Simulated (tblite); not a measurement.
**A workflow on CH2FGaOS (SMILES [OH][Ga]([F])[CH]=S)**

Aim: energy and forces (GFN1-xTB), then energy and forces (GFN1-xTB), then energy and forces (GFN1-xTB) of CH2FGaOS. The setting varied is the electronic temperature. The job is set up through an ASE script.

The results are computed with tblite 0.8.0.

5 further runs of the same task are left out: 5 set aside as unsound or not needed.

## (1) The structure to begin with

CH2FGaOS has 7 atoms, charge 0, and is taken as a singlet. As SMILES, `[OH][Ga]([F])[CH]=S`. The shape comes from GFN2-xTB, which is rough for such elements, and wasn't checked as a minimum. This is one conformer, not always the lowest.

Bond lengths: O1–Ga2 1.734 Å, Ga2–F3 1.760 Å, Ga2–C4 2.076 Å, C4–S5 1.590 Å, O1–H6 0.955 Å, C4–H7 1.086 Å. Angles: O1–Ga2–F3 114.6°, O1–Ga2–C4 130.2°, F3–Ga2–C4 115.2°, Ga2–C4–S5 123.4°, Ga2–O1–H6 131.8°, Ga2–C4–H7 114.4°, S5–C4–H7 122.2°.

## (2) Energy and forces at GFN1-xTB (ALPB chcl3, electronic temperature 50 K) (run 1)

Contents of job.py:

```python
import json
import numpy as np
from ase import Atoms
from ase.units import Bohr
from tblite.ase import TBLite
from ase.units import Hartree
from ase.units import Debye

molecule = Atoms(["O", "Ga", "F", "C", "S", "H", "H"], positions=Bohr * np.array([
    [-1.612144, -0.610022, 3.462054],
    [0.527895, -0.861394, 0.992352],
    [3.060619, -2.940111, 1.564334],
    [0.556940, 0.879346, -2.523975],
    [-1.565147, 2.801859, -3.436958],
    [-3.112284, 0.373164, 3.658000],
    [2.144140, 0.357177, -3.715806],
]))
start = molecule.get_positions()

molecule.calc = TBLite(
    method="GFN1-xTB",
    charge=0,
    electronic_temperature=50,
    solvation=("alpb", "chcl3"),
)
print(f"Energy: {molecule.get_potential_energy() / Hartree:.6f} Eh")
print(f"Dipole: {np.linalg.norm(molecule.get_dipole_moment()) / Debye:.4f} D")
for a, q in zip(molecule, molecule.get_charges()):
    print(f"{a.symbol}{a.index + 1} {q:+.4f}")
print("Forces (eV/angstrom):")
for a, F in zip(molecule, molecule.get_forces()):
    print(f"{a.symbol:<2} {F[0]:11.6f} {F[1]:11.6f} {F[2]:11.6f}")
json.dump(dict(energy=molecule.get_potential_energy(), forces=molecule.get_forces().tolist(), dipole=molecule.get_dipole_moment().tolist(), charges=molecule.get_charges().tolist(),
               symbols=molecule.get_chemical_symbols(), start=start.tolist(), final=molecule.positions.tolist()), open("results.json", "w"))
```

The run is started by

```
python job.py
```

Log:

```text
------------------------------------------------------------
  cycle        total energy    energy error   density error
------------------------------------------------------------
      1     -17.82615220077  -1.7907403E+01   5.9328957E-01
      2     -18.01676318555  -1.9061098E-01   3.7035024E-01
      3     -18.03060726551  -1.3844080E-02   1.8522094E-01
      4     -18.06284523321  -3.2237968E-02   7.8411031E-02
      5     -18.06362000620  -7.7477299E-04   2.4331295E-02
      6     -18.06484221351  -1.2222073E-03   8.8332600E-03
      7     -18.06501948445  -1.7727094E-04   1.8409861E-03
      8     -18.06502128410  -1.7996568E-06   1.2711257E-03
      9     -18.06502511400  -3.8298937E-06   4.6312496E-05
     10     -18.06502511331   6.9258022E-10   3.3098427E-05
     11     -18.06502511497  -1.6678676E-09   8.6560412E-06
------------------------------------------------------------

 total:                                   0.005 sec
Energy: -18.065025 Eh
Dipole: 3.7354 D
O1 -0.6045
Ga2 +0.5963
F3 -0.3904
C4 +0.0742
S5 -0.1062
H6 +0.3724
H7 +0.0581
Forces (eV/angstrom):
O    -0.274776   -0.097588    0.574827
Ga    0.542068    0.425809   -1.592647
F    -0.251198    0.127724    0.096675
C     0.717372   -1.250011    1.473831
S    -0.756241    0.710968   -0.364159
H    -0.025194    0.033025   -0.034669
H     0.047968    0.050073   -0.153858
```

It took 0.18 s on 1 thread of Arm Neoverse V1, shared host.

## (3) Energy and gradient at GFN1-xTB (ALPB chcl3) (run 2)

Contents of job.py:

```python
import json
import numpy as np
from ase import Atoms
from ase.units import Bohr
from tblite.ase import TBLite
from ase.units import kJ, mol as mol_
from ase.units import Debye

system = Atoms(["O", "Ga", "F", "C", "S", "H", "H"], positions=Bohr * np.array([
    [-1.612144, -0.610022, 3.462054],
    [0.527895, -0.861394, 0.992352],
    [3.060619, -2.940111, 1.564334],
    [0.556940, 0.879346, -2.523975],
    [-1.565147, 2.801859, -3.436958],
    [-3.112284, 0.373164, 3.658000],
    [2.144140, 0.357177, -3.715806],
]))
start = system.get_positions()

system.calc = TBLite(
    method="GFN1-xTB",
    electronic_temperature=300,
    solvation=("alpb", "chcl3"),
)
print(f"Potential energy: {system.get_potential_energy() / (kJ / mol_):.6f} kJ/mol")
print(f"Dipole: {np.linalg.norm(system.get_dipole_moment()) / Debye:.4f} D")
for a, q in zip(system, system.get_charges()):
    print(f"{a.symbol}{a.index + 1} {q:+.4f}")
print("Forces (eV/angstrom):")
for a, F in zip(system, system.get_forces()):
    print(f"{a.symbol:<2} {F[0]:11.6f} {F[1]:11.6f} {F[2]:11.6f}")
json.dump(dict(energy=system.get_potential_energy(), forces=system.get_forces().tolist(), dipole=system.get_dipole_moment().tolist(), charges=system.get_charges().tolist(),
               symbols=system.get_chemical_symbols(), start=start.tolist(), final=system.positions.tolist()), open("results.json", "w"))
```

The run is started by

```
python job.py
```

Log:

```text
------------------------------------------------------------
  cycle        total energy    energy error   density error
------------------------------------------------------------
      1     -17.82615220077  -1.7907403E+01   5.9328957E-01
      2     -18.01676318555  -1.9061098E-01   3.7035024E-01
      3     -18.03060726551  -1.3844080E-02   1.8522094E-01
      4     -18.06284523321  -3.2237968E-02   7.8411031E-02
      5     -18.06362000620  -7.7477299E-04   2.4331295E-02
      6     -18.06484221351  -1.2222073E-03   8.8332600E-03
      7     -18.06501948445  -1.7727094E-04   1.8409861E-03
      8     -18.06502128410  -1.7996568E-06   1.2711257E-03
      9     -18.06502511400  -3.8298937E-06   4.6312496E-05
     10     -18.06502511331   6.9257666E-10   3.3098427E-05
     11     -18.06502511497  -1.6678854E-09   8.6560412E-06
------------------------------------------------------------

 total:                                   0.004 sec
Potential energy: -47429.716913 kJ/mol
Dipole: 3.7354 D
O1 -0.6045
Ga2 +0.5963
F3 -0.3904
C4 +0.0742
S5 -0.1062
H6 +0.3724
H7 +0.0581
Forces (eV/angstrom):
O    -0.274776   -0.097588    0.574827
Ga    0.542068    0.425809   -1.592647
F    -0.251198    0.127724    0.096675
C     0.717372   -1.250011    1.473831
S    -0.756241    0.710968   -0.364159
H    -0.025194    0.033025   -0.034669
H     0.047968    0.050073   -0.153858
```

Run time: 0.16 s. Hardware: 1 thread of Arm Neoverse V1, shared host.

## (4) Energy and forces at GFN1-xTB (ALPB chcl3, electronic temperature 1000 K) (run 3)

Contents of calc.py:

```python
# GFN1-xTB energy and gradient with ASE
import json
import numpy as np
from ase import Atoms
from ase.units import Bohr
from tblite.ase import TBLite
from ase.units import kcal, mol as mol_
from ase.units import Debye

mol = Atoms(["O", "Ga", "F", "C", "S", "H", "H"], positions=Bohr * np.array([
    [-1.612144, -0.610022, 3.462054],
    [0.527895, -0.861394, 0.992352],
    [3.060619, -2.940111, 1.564334],
    [0.556940, 0.879346, -2.523975],
    [-1.565147, 2.801859, -3.436958],
    [-3.112284, 0.373164, 3.658000],
    [2.144140, 0.357177, -3.715806],
]))
start = mol.get_positions()

mol.calc = TBLite(
    method="GFN1-xTB",
    charge=0,
    electronic_temperature=1000,
    solvation=("alpb", "chcl3"),
)
print(f"Energy: {mol.get_potential_energy() / (kcal / mol_):.6f} kcal/mol")
print(f"Dipole: {np.linalg.norm(mol.get_dipole_moment()) / Debye:.4f} D")
print("Charges:", np.round(mol.get_charges(), 4))
print("Forces (eV/angstrom):")
for a, F in zip(mol, mol.get_forces()):
    print(f"{a.symbol:<2} {F[0]:11.6f} {F[1]:11.6f} {F[2]:11.6f}")
json.dump(dict(energy=mol.get_potential_energy(), forces=mol.get_forces().tolist(), dipole=mol.get_dipole_moment().tolist(), charges=mol.get_charges().tolist(),
               symbols=mol.get_chemical_symbols(), start=start.tolist(), final=mol.positions.tolist()), open("results.json", "w"))
```

The run is started by

```
python calc.py
```

Log:

```text
------------------------------------------------------------
  cycle        total energy    energy error   density error
------------------------------------------------------------
      1     -17.82615243366  -1.7907404E+01   5.9328963E-01
      2     -18.01674435680  -1.9059192E-01   3.7038857E-01
      3     -18.03059425398  -1.3849897E-02   1.8524675E-01
      4     -18.06284556524  -3.2251311E-02   7.8411122E-02
      5     -18.06361968543  -7.7412019E-04   2.4340440E-02
      6     -18.06484262151  -1.2229361E-03   8.8382822E-03
      7     -18.06502008768  -1.7746618E-04   1.8413359E-03
      8     -18.06502188886  -1.8011807E-06   1.2712511E-03
      9     -18.06502571930  -3.8304363E-06   4.6342733E-05
     10     -18.06502571861   6.9572437E-10   3.3206752E-05
     11     -18.06502572028  -1.6796555E-09   8.6733665E-06
------------------------------------------------------------

 total:                                   0.005 sec
Energy: -11335.974786 kcal/mol
Dipole: 3.7353 D
Charges: [-0.6045  0.5963 -0.3904  0.0742 -0.1062  0.3724  0.0581]
Forces (eV/angstrom):
O    -0.274765   -0.097592    0.574820
Ga    0.542063    0.425815   -1.592655
F    -0.251209    0.127735    0.096667
C     0.717523   -1.250126    1.473857
S    -0.756386    0.711085   -0.364193
H    -0.025194    0.033027   -0.034673
H     0.047968    0.050055   -0.153824
```

Run time: 0.16 s. Hardware: 1 thread of Arm Neoverse V1, shared host.

## (5) Results

| quantity | value |
| --- | --- |
| run 1, GFN1-xTB: total energy | -18.06502 Eh |
| run 1, GFN1-xTB: dipole moment | 3.74 D |
| run 1, GFN1-xTB: largest force on an atom | 2.061 eV/Å |
| run 3, GFN1-xTB: total energy | -18.06503 Eh |
| run 3, GFN1-xTB: largest force on an atom | 2.062 eV/Å |

**Reading.** The largest force (run 1, GFN1-xTB) is 2.06 eV/Å: the shape isn't a stationary point for this species at this level. The largest force (run 3, GFN1-xTB) is 2.06 eV/Å: the shape isn't a stationary point for this species at this level. The largest force (run 2, GFN1-xTB) is 2.06 eV/Å: the shape isn't a stationary point for this species at this level. Mulliken charges (run 2, GFN1-xTB) run from -0.60 on O1 to +0.60 on Ga2.
